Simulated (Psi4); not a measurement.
# CsCl (SMILES [Cl][Cs]) at MP3/def2-TZVPP (core potential)

Aim: the vertical singlet–triplet gap of CsCl at MP3/def2-TZVPP (core potential), from 2 runs. 

The calculation is run with Psi4 1.11.

## (1) The system as given

The species is CsCl (2 atoms), meant as a singlet with charge 0. SMILES: `[Cl][Cs]`. Geometry: the measured bond length.

Bond lengths: Cl1–Cs2 2.906 Å.

## (2) The energy at MP3/def2-TZVPP (core potential)

The input, run.py:

```python
import psi4

psi4.set_memory('1600 MB')
psi4.set_num_threads(1)
psi4.set_output_file('output.dat', False)

m = psi4.geometry("""
Cl
Cs 1 2.906272
units angstrom
symmetry c1
""")

options = {'basis': 'def2-TZVPP', 'puream': True, 'e_convergence': 1e-09, 'd_convergence': 1e-08, 'scf_type': 'pk', 'num_frozen_docc': 5, 'mp_type': 'conv'}
psi4.set_options(options)

e = psi4.energy('mp3', molecule=m)
print(f'mp3 energy: {e:.10f} Eh')
for k, v in sorted(psi4.core.scalar_variables().items()):
    print(f'{k:45s} {v:18.10f}')
```

Command:

```
python run.py
```

output.dat:

```text
[...]
    !!!  WARNING: ECP capability is in beta. Please check occupations closely.  !!!
[...]
  Running in c1 symmetry.
[...]
  Nuclear repulsion =   27.858408721726676
[...]
  Multiplicity = 1
[...]
  Nalpha       = 13
  Nbeta        = 13
[...]
    Number of basis functions: 78
[...]
   @RHF iter   1:  -479.39688351344870   -7.73795e-01   4.03535e-03 DIIS/ADIIS
[...]
   @RHF iter  10:  -479.45263310029213   -4.32010e-12   4.08983e-09 DIIS
[...]
    Orbital Energies [Eh]
    ---------------------
    Doubly Occupied:
       1A   -104.675880     2A    -10.404388     3A     -7.870801
       4A     -7.870637     5A     -7.870637     6A     -1.304204
       7A     -0.923735     8A     -0.671406     9A     -0.671406
      10A     -0.664328    11A     -0.332682    12A     -0.331584
      13A     -0.331584
[...]
  @RHF Final Energy:  -479.45263310029213
   => Energetics <=
    Nuclear Repulsion Energy =             27.8584087217266756
    One-Electron Energy =                -726.7755399744733040
    Two-Electron Energy =                 219.4644981524546097
    Total Energy =                       -479.4526331002920756
[...]
 Multipole Moments:
 ------------------------------------------------------------------------------------
     Multipole            Electronic (a.u.)      Nuclear  (a.u.)        Total (a.u.)
 ------------------------------------------------------------------------------------
 L = 1.  Multiply by 2.5417464519 to convert [e a0] to [Debye]
 Dipole X            :          0.0000000            0.0000000            0.0000000
 Dipole Y            :         -0.0000000            0.0000000           -0.0000000
 Dipole Z            :         67.8778695          -63.6205596            4.2573099
 Magnitude           :                                                    4.2573099
[...]
	SCS-MP2 Total Energy (a.u.)        :  -479.78220292477801
	SOS-MP2 Total Energy (a.u.)        :  -479.77841615079427
[...]
	SOS-PI-MP2 Total Energy (a.u.)     :  -479.80347638544828
[...]
	MP2 Total Energy (a.u.)            :  -479.78977647274536
[...]
	SCS-MP3 Total Energy (a.u.)        :  -479.78949748602633
[...]
	MP3 Total Energy (a.u.)            :  -479.81895471773868
[...]
```

Wall time 3.3 s (1 thread of Intel Xeon 6975P-C (Granite Rapids), shared host); peak memory 0.51 GiB.

## (3) The triplet

The input, clcs.json:

```json
{
  "schema_name": "qcschema_input",
  "schema_version": 1,
  "molecule": {
    "schema_name": "qcschema_molecule",
    "schema_version": 2,
    "symbols": ["Cl", "Cs"],
    "geometry": [0.0, 0.0, 0.0, 0.0, 0.0, 5.49205812],
    "molecular_charge": 0,
    "molecular_multiplicity": 3,
    "fix_symmetry": "c1",
    "fix_com": true,
    "fix_orientation": true
  },
  "driver": "energy",
  "model": {
    "method": "mp3",
    "basis": "def2-TZVPP"
  },
  "keywords": {
    "reference": "uhf",
    "puream": true,
    "e_convergence": 1e-09,
    "d_convergence": 1e-08,
    "scf_type": "pk",
    "num_frozen_docc": 5,
    "maxiter": 100,
    "mp_type": "conv"
  }
}
```

Command:

```
psi4 --qcschema clcs.json -n 1 --memory 1600MB
```

stdout:

```text
[...]
    !!!  WARNING: ECP capability is in beta. Please check occupations closely.  !!!
[...]
  Running in c1 symmetry.
[...]
  Nuclear repulsion =   27.858408752600745
[...]
  Multiplicity = 3
[...]
  Nalpha       = 14
  Nbeta        = 12
[...]
    Number of basis functions: 78
[...]
   @UHF iter   1:  -479.27436882442152   -6.51406e-01   2.41952e-03 ADIIS/DIIS
[...]
   @UHF iter  14:  -479.30548367375081   -1.97815e-11   5.15726e-09 DIIS
[...]
   @S^2 Observed:                2.010631835E+00
[...]
    Orbital Energies [Eh]
    ---------------------
    Alpha Occupied:
       1A   -104.927947     2A    -10.654498     3A     -8.140335
       4A     -8.115666     5A     -8.115666     6A     -1.330294
       7A     -1.184934     8A     -0.727266     9A     -0.687971
      10A     -0.687971    11A     -0.595206    12A     -0.545144
      13A     -0.545144    14A     -0.122905
    Alpha Virtual:
      15A      0.016414    16A      0.016414    17A      0.023993
      18A      0.043038    19A      0.043038    20A      0.044824
      21A      0.047243    22A      0.047243    23A      0.057615
      24A      0.127664    25A      0.127664    26A      0.129487
[...]
  @UHF Final Energy:  -479.30548367375081
   => Energetics <=
    Nuclear Repulsion Energy =             27.8584087526007451
    One-Electron Energy =                -722.5897956023234201
    Two-Electron Energy =                 215.4259031759718255
    Total Energy =                       -479.3054836737508140
  UHF NO Occupations:
  HONO-2 :   12  A 1.9956295
  HONO-1 :   13  A 1.0000000
[...]
 Multipole Moments:
 ------------------------------------------------------------------------------------
     Multipole            Electronic (a.u.)      Nuclear  (a.u.)        Total (a.u.)
 ------------------------------------------------------------------------------------
 L = 1.  Multiply by 2.5417464519 to convert [e a0] to [Debye]
 Dipole X            :         -0.0000102            0.0000000           -0.0000102
 Dipole Y            :          0.0000194            0.0000000            0.0000194
 Dipole Z            :        -50.5383110           49.4285231           -1.1097879
 Magnitude           :                                                    1.1097879
[...]
	SCS-MP2 Total Energy (a.u.)        :  -479.60603774921702
	SOS-MP2 Total Energy (a.u.)        :  -479.60290569227953
[...]
	SOS-PI-MP2 Total Energy (a.u.)     :  -479.62578430908945
[...]
	MP2 Total Energy (a.u.)            :  -479.61230186309200
[...]
	SCS-MP3 Total Energy (a.u.)        :  -479.61425934075527
[...]
	MP3 Total Energy (a.u.)            :  -479.64518822924498
[...]
```

The result, in JSON:

```text
{
 "driver": "energy",
 "model": {
  "method": "mp3",
  "basis": "def2-TZVPP"
 },
 "success": true,
 "return_result": -479.645188229245,
 "properties": {
  "calcinfo_nbasis": 78,
  "calcinfo_nmo": 78,
  "calcinfo_nalpha": 14,
  "calcinfo_nbeta": 12,
  "calcinfo_natom": 2,
  "nuclear_repulsion_energy": 27.858408752600745,
  "return_energy": -479.645188229245,
  "scf_one_electron_energy": -722.5897956023234,
  "scf_two_electron_energy": 215.42590317597183,
  "scf_dipole_moment": [-1.023383036374108e-05, 1.9447882905526625e-05, -1.109787873084528],
  "scf_total_energy": -479.3054836737508,
  "scf_iterations": 14,
  "mp2_same_spin_correlation_energy": -0.07803202124214421,
  "mp2_opposite_spin_correlation_energy": -0.22878616809902247,
  "mp2_singles_energy": 0.0,
  "mp2_doubles_energy": -0.30681818934116667,
  "mp2_correlation_energy": -0.3068181893411861,
  "mp2_total_energy": -479.612301863092
 }
}
```

Run time: 6 s. Hardware: 1 thread of Intel Xeon 6975P-C (Granite Rapids), shared host; peak memory 0.53 GiB.

## (4) What came out

Level: MP3/def2-TZVPP (core potential), 5 core orbitals frozen.

| quantity | value |
| --- | --- |
| singlet: total energy | -479.81895 Eh |
| singlet: HOMO energy (Hartree–Fock orbitals) | -9.02 eV |
| singlet: LUMO energy (Hartree–Fock orbitals) | -0.17 eV |
| singlet: HOMO–LUMO gap (Hartree–Fock orbitals) | 8.86 eV |
| singlet: correlation energy (5 core orbitals frozen) | -366.3 mEh |
| triplet: total energy | -479.64519 Eh |
| triplet: HOMO energy (Hartree–Fock orbitals) (highest over α and β) | -3.34 eV |
| triplet: LUMO energy (Hartree–Fock orbitals) (lowest over α and β) | -2.26 eV |
| triplet: correlation energy (5 core orbitals frozen) | -339.7 mEh |
| triplet: ⟨S²⟩ of the reference determinant | 2.011 |
| vertical energy of the triplet above the singlet | 4.728 eV |

In words: At this shape the triplet lies 4.73 eV (109 kcal/mol) above the singlet.
